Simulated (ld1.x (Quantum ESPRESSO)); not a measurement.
# Pseudopotential generation for Ru: TM, LDA (PW92), part 2 of 2

Do these settings give a usable potential? It is generated, then checked for transferability, scattering, ghosts and hardness.

ld1.x (Quantum ESPRESSO) 7.5; LDA (PW92), scalar-relativistic. The steps go on from the part before.

**3. Transferability test**

Ru.test.in reads:

```
 &input
   title='Ru', zed=44., rel=1, dft='PW', iswitch=2,
   config='[Kr] 4d6 5s0 5p0'
 /
 &test
   file_pseudo='Ru.UPF', nconf=10,
   configts(1)='4d6 5s0 5p0',
   configts(2)='4d7 5s1 5p0',
   configts(3)='4d7 5s0 5p0',
   configts(4)='4d5 5s0 5p0',
   configts(5)='4d6 5s1 5p0',
   configts(6)='4d7.5 5s0.5 5p0',
   configts(7)='4d6 5s2 5p0',
   configts(8)='4d7 5s0.5 5p0',
   configts(9)='4d6 5s0 5p0', lsdts(9)=1,
   configts(10)='4d7 5s1 5p0', lsdts(10)=1
 /
```

The run is started by

```console
ld1.x < Ru.test.in > Ru.test.out
```

Ru.test.out, the pseudopotential blocks:

```text
     ---------------------- Testing the pseudopotential ----------------------

     Ru
     scalar relativistic calculation

     atomic number is 44.00   valence charge is  8.00
     dft =PW   lsd =0 sic =0 latt =0  beta=0.20 tr2=1.0E-14
     mesh =1233 r(mesh) = 101.06970 xmin = -7.00 dx = 0.01250

     n l     nl             e AE (Ry)        e PS (Ry)    De AE-PS (Ry)
     3 2     4D   1( 6.00)       -1.79173       -1.79174        0.00000
     1 0     5S   1( 0.00)       -1.42469       -1.42468       -0.00001
     2 1     5P   1( 0.00)       -0.99957       -0.99957       -0.00000

     eps = 6.1E-16  iter =  4

     Etot =   -9050.642309 Ry,   -4525.321155 Ha, -123140.261824 eV
     Etotps =   -50.308440 Ry,     -25.154220 Ha,    -684.481195 eV

     Ekin =      31.794797 Ry,      15.897399 Ha,     432.590252 eV
     Encl =     -23.390861 Ry,     -11.695430 Ha,    -318.248873 eV
     Ehrt =      21.218111 Ry,      10.609055 Ha,     288.687107 eV
     Ecxc =     -27.497678 Ry,     -13.748839 Ha,    -374.124973 eV
     (Ecc =     -19.004346 Ry,      -9.502173 Ha,    -258.567293 eV)
     Epseu=     -52.432809 Ry,     -26.216404 Ha,    -713.384708 eV

     ---------------------- End of pseudopotential test ----------------------

     ---------------------- Testing the pseudopotential ----------------------

     Ru
     scalar relativistic calculation

     atomic number is 44.00   valence charge is  8.00
     dft =PW   lsd =0 sic =0 latt =0  beta=0.20 tr2=1.0E-14
     mesh =1233 r(mesh) = 101.06970 xmin = -7.00 dx = 0.01250

     n l     nl             e AE (Ry)        e PS (Ry)    De AE-PS (Ry)
     3 2     4D   1( 7.00)       -0.39694       -0.39037       -0.00657  !
     1 0     5S   1( 1.00)       -0.33153       -0.33683        0.00529  !
     2 1     5P   1( 0.00)       -0.07586       -0.07764        0.00179

     eps = 5.0E-15  iter = 13

     Etot =   -9052.556421 Ry,   -4526.278210 Ha, -123166.304642 eV
     Etotps =   -52.219959 Ry,     -26.109979 Ha,    -710.488737 eV
     dEtot_ae =      -1.914112 Ry
     dEtot_ps =      -1.911519 Ry,   Delta E=      -0.002593 Ry

     Ekin =      33.250549 Ry,      16.625275 Ha,     452.396770 eV
     Encl =     -34.047351 Ry,     -17.023675 Ha,    -463.237808 eV
     Ehrt =      31.085724 Ry,      15.542862 Ha,     422.942817 eV
     Ecxc =     -28.690454 Ry,     -14.345227 Ha,    -390.353516 eV
     (Ecc =     -19.004346 Ry,      -9.502173 Ha,    -258.567293 eV)
     Epseu=     -53.818427 Ry,     -26.909213 Ha,    -732.237000 eV

     ---------------------- End of pseudopotential test ----------------------

     ---------------------- Testing the pseudopotential ----------------------

     Ru
     scalar relativistic calculation

     atomic number is 44.00   valence charge is  8.00
     dft =PW   lsd =0 sic =0 latt =0  beta=0.20 tr2=1.0E-14
     mesh =1233 r(mesh) = 101.06970 xmin = -7.00 dx = 0.01250

     n l     nl             e AE (Ry)        e PS (Ry)    De AE-PS (Ry)
     3 2     4D   1( 7.00)       -0.94088       -0.92812       -0.01276  !
     1 0     5S   1( 0.00)       -0.79536       -0.80010        0.00475
     2 1     5P   1( 0.00)       -0.46062       -0.46435        0.00373

     eps = 1.7E-15  iter = 10

     Etot =   -9051.997427 Ry,   -4525.998713 Ha, -123158.699137 eV
     Etotps =   -51.655574 Ry,     -25.827787 Ha,    -702.809886 eV
     dEtot_ae =      -1.355118 Ry
     dEtot_ps =      -1.347134 Ry,   Delta E=      -0.007984 Ry

     Ekin =      33.844382 Ry,      16.922191 Ha,     460.476274 eV
     Encl =     -28.677206 Ry,     -14.338603 Ha,    -390.173261 eV
     Ehrt =      26.981517 Ry,      13.490759 Ha,     367.102242 eV
     Ecxc =     -28.388183 Ry,     -14.194092 Ha,    -386.240907 eV
     (Ecc =     -19.004346 Ry,      -9.502173 Ha,    -258.567293 eV)
     Epseu=     -55.416084 Ry,     -27.708042 Ha,    -753.974233 eV

     ---------------------- End of pseudopotential test ----------------------

     ---------------------- Testing the pseudopotential ----------------------

     Ru
     scalar relativistic calculation

     atomic number is 44.00   valence charge is  8.00
     dft =PW   lsd =0 sic =0 latt =0  beta=0.20 tr2=1.0E-14
     mesh =1233 r(mesh) = 101.06970 xmin = -7.00 dx = 0.01250

     n l     nl             e AE (Ry)        e PS (Ry)    De AE-PS (Ry)
     3 2     4D   1( 5.00)       -2.76125       -2.79315        0.03191  !
     1 0     5S   1( 0.00)       -2.13347       -2.17129        0.03782  !
     2 1     5P   1( 0.00)       -1.62661       -1.62496       -0.00165

     eps = 4.0E-16  iter =  7

     Etot =   -9048.374785 Ry,   -4524.187393 Ha, -123109.410588 eV
     Etotps =   -48.026269 Ry,     -24.013134 Ha,    -653.430672 eV
     dEtot_ae =       2.267524 Ry
     dEtot_ps =       2.282171 Ry,   Delta E=      -0.014647 Ry

     Ekin =      28.676040 Ry,      14.338020 Ha,     390.157406 eV
     Encl =     -18.389939 Ry,      -9.194970 Ha,    -250.207872 eV
     Ehrt =      15.555163 Ry,       7.777581 Ha,     211.638773 eV
     Ecxc =     -26.387003 Ry,     -13.193502 Ha,    -359.013468 eV
     (Ecc =     -19.004346 Ry,      -9.502173 Ha,    -258.567293 eV)
     Epseu=     -47.480529 Ry,     -23.740265 Ha,    -646.005511 eV

     ---------------------- End of pseudopotential test ----------------------

     ---------------------- Testing the pseudopotential ----------------------

     Ru
     scalar relativistic calculation

     atomic number is 44.00   valence charge is  8.00
     dft =PW   lsd =0 sic =0 latt =0  beta=0.20 tr2=1.0E-14
     mesh =1233 r(mesh) = 101.06970 xmin = -7.00 dx = 0.01250

     n l     nl             e AE (Ry)        e PS (Ry)    De AE-PS (Ry)
     3 2     4D   1( 6.00)       -1.14783       -1.14969        0.00186
     1 0     5S   1( 1.00)       -0.89044       -0.89134        0.00090
     2 1     5P   1( 0.00)       -0.53082       -0.53112        0.00031

     eps = 8.3E-15  iter = 11

     Etot =   -9051.797788 Ry,   -4525.898894 Ha, -123155.982919 eV
     Etotps =   -51.464284 Ry,     -25.732142 Ha,    -700.207256 eV
     dEtot_ae =      -1.155479 Ry
     dEtot_ps =      -1.155844 Ry,   Delta E=       0.000365 Ry

     Ekin =      31.423745 Ry,      15.711872 Ha,     427.541831 eV
     Encl =     -29.529830 Ry,     -14.764915 Ha,    -401.773809 eV
     Ehrt =      25.458021 Ry,      12.729011 Ha,     346.374027 eV
     Ecxc =     -27.918744 Ry,     -13.959372 Ha,    -379.853858 eV
     (Ecc =     -19.004346 Ry,      -9.502173 Ha,    -258.567293 eV)
     Epseu=     -50.897477 Ry,     -25.448738 Ha,    -692.495447 eV

     ---------------------- End of pseudopotential test ----------------------

     ---------------------- Testing the pseudopotential ----------------------

     Ru
     scalar relativistic calculation

     atomic number is 44.00   valence charge is  8.00
     dft =PW   lsd =0 sic =0 latt =0  beta=0.20 tr2=1.0E-14
     mesh =1233 r(mesh) = 101.06970 xmin = -7.00 dx = 0.01250

     n l     nl             e AE (Ry)        e PS (Ry)    De AE-PS (Ry)
     3 2     4D   1( 7.50)       -0.31876       -0.30985       -0.00891  !
     1 0     5S   1( 0.50)       -0.29993       -0.30819        0.00826  !
     2 1     5P   1( 0.00)       -0.05957       -0.06279        0.00322

     eps = 1.3E-15  iter = 10

     Etot =   -9052.577281 Ry,   -4526.288640 Ha, -123166.588455 eV
     Etotps =   -52.233411 Ry,     -26.116706 Ha,    -710.671762 eV
     dEtot_ae =      -1.934972 Ry
     dEtot_ps =      -1.924971 Ry,   Delta E=      -0.010001 Ry

     Ekin =      34.107347 Ry,      17.053674 Ha,     464.054099 eV
     Encl =     -33.866400 Ry,     -16.933200 Ha,    -460.775840 eV
     Ehrt =      31.705476 Ry,      15.852738 Ha,     431.374976 eV
     Ecxc =     -28.859830 Ry,     -14.429915 Ha,    -392.657987 eV
     (Ecc =     -19.004346 Ry,      -9.502173 Ha,    -258.567293 eV)
     Epseu=     -55.320005 Ry,     -27.660002 Ha,    -752.667010 eV

     ---------------------- End of pseudopotential test ----------------------

     ---------------------- Testing the pseudopotential ----------------------

     Ru
     scalar relativistic calculation

     atomic number is 44.00   valence charge is  8.00
     dft =PW   lsd =0 sic =0 latt =0  beta=0.20 tr2=1.0E-14
     mesh =1233 r(mesh) = 101.06970 xmin = -7.00 dx = 0.01250

     n l     nl             e AE (Ry)        e PS (Ry)    De AE-PS (Ry)
     3 2     4D   1( 6.00)       -0.57499       -0.58044        0.00546  !
     1 0     5S   1( 2.00)       -0.39855       -0.40051        0.00196
     2 1     5P   1( 0.00)       -0.10950       -0.10972        0.00023

     eps = 7.9E-15  iter = 16

     Etot =   -9052.437276 Ry,   -4526.218638 Ha, -123164.683598 eV
     Etotps =   -52.105428 Ry,     -26.052714 Ha,    -708.930466 eV
     dEtot_ae =      -1.794967 Ry
     dEtot_ps =      -1.796988 Ry,   Delta E=       0.002021 Ry

     Ekin =      31.083064 Ry,      15.541532 Ha,     422.906626 eV
     Encl =     -34.818227 Ry,     -17.409114 Ha,    -473.726115 eV
     Ehrt =      29.728431 Ry,      14.864216 Ha,     404.475915 eV
     Ecxc =     -28.301077 Ry,     -14.150539 Ha,    -385.055772 eV
     (Ecc =     -19.004346 Ry,      -9.502173 Ha,    -258.567293 eV)
     Epseu=     -49.797619 Ry,     -24.898809 Ha,    -677.531120 eV

     ---------------------- End of pseudopotential test ----------------------

     ---------------------- Testing the pseudopotential ----------------------

     Ru
     scalar relativistic calculation

     atomic number is 44.00   valence charge is  8.00
     dft =PW   lsd =0 sic =0 latt =0  beta=0.20 tr2=1.0E-14
     mesh =1233 r(mesh) = 101.06970 xmin = -7.00 dx = 0.01250

     n l     nl             e AE (Ry)        e PS (Ry)    De AE-PS (Ry)
     3 2     4D   1( 7.00)       -0.65833       -0.64925       -0.00908  !
     1 0     5S   1( 0.50)       -0.55691       -0.56233        0.00542  !
     2 1     5P   1( 0.00)       -0.26013       -0.26303        0.00291

     eps = 2.2E-16  iter = 11

     Etot =   -9052.335041 Ry,   -4526.167520 Ha, -123163.292610 eV
     Etotps =   -51.995819 Ry,     -25.997910 Ha,    -707.439161 eV
     dEtot_ae =      -1.692732 Ry
     dEtot_ps =      -1.687379 Ry,   Delta E=      -0.005352 Ry

     Ekin =      33.535356 Ry,      16.767678 Ha,     456.271757 eV
     Encl =     -31.487360 Ry,     -15.743680 Ha,    -428.407362 eV
     Ehrt =      29.049668 Ry,      14.524834 Ha,     395.240872 eV
     Ecxc =     -28.542689 Ry,     -14.271345 Ha,    -388.343068 eV
     (Ecc =     -19.004346 Ry,      -9.502173 Ha,    -258.567293 eV)
     Epseu=     -54.550794 Ry,     -27.275397 Ha,    -742.201360 eV

     ---------------------- End of pseudopotential test ----------------------

     ---------------------- Testing the pseudopotential ----------------------

     Ru
     scalar relativistic calculation

     atomic number is 44.00   valence charge is  8.00
     dft =PW   lsd =1 sic =0 latt =0  beta=0.20 tr2=1.0E-14
     mesh =1233 r(mesh) = 101.06970 xmin = -7.00 dx = 0.01250

     n l     nl             e AE (Ry)        e PS (Ry)    De AE-PS (Ry)
     3 2     4D   1( 5.00)       -1.86777       -1.86916        0.00139
     1 0     5S   1( 0.00)       -1.46499       -1.46395       -0.00103
     2 1     5P   1( 0.00)       -1.02664       -1.02794        0.00130
     3 2     4D   2( 1.00)       -1.67408       -1.66952       -0.00456
     1 0     5S   2( 0.00)       -1.35952       -1.35967        0.00015
     2 1     5P   2( 0.00)       -0.95438       -0.95271       -0.00166

     eps = 1.3E-15  iter = 11

     Etot =   -9050.834319 Ry,   -4525.417160 Ha, -123142.874257 eV
     Etotps =   -50.506472 Ry,     -25.253236 Ha,    -687.175556 eV
     dEtot_ae =      -0.192010 Ry
     dEtot_ps =      -0.198032 Ry,   Delta E=       0.006022 Ry

     Ekin =      31.943100 Ry,      15.971550 Ha,     434.608013 eV
     Encl =     -23.310763 Ry,     -11.655381 Ha,    -317.159087 eV
     Ehrt =      21.296917 Ry,      10.648458 Ha,     289.759310 eV
     Ecxc =     -27.727494 Ry,     -13.863747 Ha,    -377.251774 eV
     (Ecc =     -19.004346 Ry,      -9.502173 Ha,    -258.567293 eV)
     Epseu=     -52.708231 Ry,     -26.354116 Ha,    -717.132019 eV

     ---------------------- End of pseudopotential test ----------------------

     ---------------------- Testing the pseudopotential ----------------------

     Ru
     scalar relativistic calculation

     atomic number is 44.00   valence charge is  8.00
     dft =PW   lsd =1 sic =0 latt =0  beta=0.20 tr2=1.0E-14
     mesh =1233 r(mesh) = 101.06970 xmin = -7.00 dx = 0.01250

     n l     nl             e AE (Ry)        e PS (Ry)    De AE-PS (Ry)
     3 2     4D   1( 5.00)       -0.44750       -0.44225       -0.00525  !
     1 0     5S   1( 1.00)       -0.36507       -0.37090        0.00583  !
     2 1     5P   1( 0.00)       -0.09339       -0.09586        0.00248
     3 2     4D   2( 2.00)       -0.30754       -0.29901       -0.00853  !
     1 0     5S   2( 0.00)       -0.27075       -0.27532        0.00457
     2 1     5P   2( 0.00)       -0.04283       -0.04395        0.00112

     eps = 6.4E-15  iter = 12

     Etot =   -9052.684090 Ry,   -4526.342045 Ha, -123168.041673 eV
     Etotps =   -52.350425 Ry,     -26.175213 Ha,    -712.263821 eV
     dEtot_ae =      -2.041781 Ry
     dEtot_ps =      -2.041985 Ry,   Delta E=       0.000204 Ry

     Ekin =      33.304506 Ry,      16.652253 Ha,     453.130885 eV
     Encl =     -34.117600 Ry,     -17.058800 Ha,    -464.193600 eV
     Ehrt =      31.193374 Ry,      15.596687 Ha,     424.407480 eV
     Ecxc =     -28.844755 Ry,     -14.422378 Ha,    -392.452885 eV
     (Ecc =     -19.004346 Ry,      -9.502173 Ha,    -258.567293 eV)
     Epseu=     -53.885950 Ry,     -26.942975 Ha,    -733.155702 eV

     ---------------------- End of pseudopotential test ----------------------
```

Excitation and ionisation energies from 4d6 5s0 5p0, with the error of the potential. Spin-polarised rows fill open shells by Hund's rule and count from the unpolarised reference.

| valence configuration | charge | ΔE all-electron (eV) | error AE − PS (meV) |
| --- | --- | --- | --- |
| 4d7 5s1 5p0 | 0 | -26.043 | -35 |
| 4d7 5s0 5p0 | +1 | -18.437 | -109 |
| 4d5 5s0 5p0 | +3 | 30.851 | -199 |
| 4d6 5s1 5p0 | +1 | -15.721 | +5.0 |
| 4d7.5 5s0.5 5p0 | 0 | -26.327 | -136 |
| 4d6 5s2 5p0 | 0 | -24.422 | +27 |
| 4d7 5s0.5 5p0 | +0.5 | -23.031 | -73 |
| 4d6 5s0 5p0 (spin-polarised) | +2 | -2.612 | +82 |
| 4d7 5s1 5p0 (spin-polarised) | 0 | -27.780 | +2.8 |

**4. Does it scatter like the atom?**

Taken from the files of the generation run. The phase is arctan(r·u′/u) with u = r·R, unwrapped, with energies in Ry. A pole is an energy at which the radial function vanishes at the test radius. The pseudo phase is shifted by a multiple of π to meet the all-electron one at the reference energy. Levels narrower than the energy grid can be missing from the poles. The last column is the largest difference on the grid between −1 and +1 Ry.

```tsv
channel	radius (bohr)	reference (Ry)	poles AE	poles PS	window around the reference with phases within 0.05 rad (Ry)	largest difference near zero (rad)
s	2.55	-1.42	1.16	-0.59, 2.27	below -1.0	3.051
p	2.55	-1.00	2.46	2.68	below 4.3	0.005
d	2.55	-1.79	-1.44, 4.82	-1.43	below 0.0	0.226
```

Phases (rad) along the scan:

```
E (Ry)    s AE    s PS    d AE    d PS
 -4.00   1.283   1.271   1.324   1.326
 -3.52   1.239   1.225   1.292   1.294
 -3.04   1.171   1.153   1.238   1.242
 -2.56   1.052   1.031   1.115   1.122
 -2.08   0.798   0.774   0.400   0.416
 -1.60   0.131   0.125  -1.454  -1.452
 -1.12  -0.800  -0.827  -1.690  -1.681
 -0.64  -1.212  -1.462  -1.797  -1.778
 -0.16  -1.384  -4.271  -1.899  -1.861
  0.32  -1.476  -4.498  -2.048  -1.963
  0.80  -1.537  -4.587  -2.351  -2.125
  1.28  -1.581  -4.641  -3.100  -2.446
  1.76  -1.619  -4.680  -3.959  -3.123
  2.24  -1.653  -4.710  -4.322  -3.861
  2.72  -1.689  -4.736  -4.481  -4.226
  3.20  -1.730  -4.760  -4.569  -4.399
  3.68  -1.782  -4.782  -4.626  -4.497
  4.16  -1.858  -4.805  -4.668  -4.559
  4.64  -1.987  -4.829  -4.701  -4.602
```

**5. Plane-wave convergence, by spherical Bessel functions**

A separate test, outside the generator: the pseudo-atom's Hamiltonian at the reference potential is diagonalised in spherical Bessel functions j_l(qr) that vanish at 20 bohr, with q² up to the cutoff.

All-electron valence levels (Ry): 5p -0.9996, 4d -1.7917, 5s -1.4247. The lowest levels of each channel (Ry) by cutoff; the last column sums, over occupied levels, occupation times the distance from the level at 400 Ry. A positive value at high cutoff is not a bound level.

```
cutoff (Ry)      p #1     p #2     d #1     s #1     f #1  Σ f·Δε (mRy)
          8   -7.3431  -0.9770  -0.8556  -1.3383  -0.2859        5617.1
         15  -16.4375  -0.9960  -1.1102  -1.3701  -0.2863        4089.4
         25  -20.4563  -0.9990  -1.6172  -1.4160  -0.2866        1047.4
         35  -25.2928  -0.9995  -1.7686  -1.4199  -0.2866         139.1
         50  -25.7797  -0.9995  -1.7914  -1.4204  -0.2867           2.0
         55  -26.0261  -0.9995  -1.7916  -1.4211  -0.2867           0.8
         70  -26.1696  -0.9996  -1.7917  -1.4235  -0.2867           0.5
        400  -26.6556  -0.9996  -1.7917  -1.4247  -0.2867           0.0
```

The sum stays within 10 mRy from 50 Ry and within 1 mRy from 55 Ry. The sum leaves out empty levels, which can need more. Ghost test: ghost state, bound below the all-electron valence or empty levels of the same l: p at -362.7 eV.

**6. Results**

What follows sums up all 2 parts.

| quantity | value |
| --- | --- |
| cutoffs for 10 and 1 mRy, occupied levels | 50 Ry and 55 Ry |
| bound ghosts | p at -362.67 eV |
| largest test error (AE − PS), unpolarised tests | -199 meV, for 4d5 5s0 5p0 |
| largest phase difference near zero energy, channels read | 3.051 rad |

**Reading.** A bound ghost (p) makes it unfit for use: electrons can fall into a state that the atom doesn't have. By total energies transferability is poor: the largest error is 199 meV on 30.9 eV, for 4d5 5s0 5p0. By its cutoff, 50 Ry for the looser tolerance, it is of middling hardness. Of the channels read, s scatters worst near zero energy, by up to 3.05 rad. A step near π is an extra or missing state, not a misfit of shape. The pseudo curves have a pole with no partner nearby in the atom's: s at -0.59 Ry.

Timing: the calculation behind this took 1.8 s (wall time) on one thread of Arm Neoverse V1. The machine was shared with other jobs, which can slow a run.
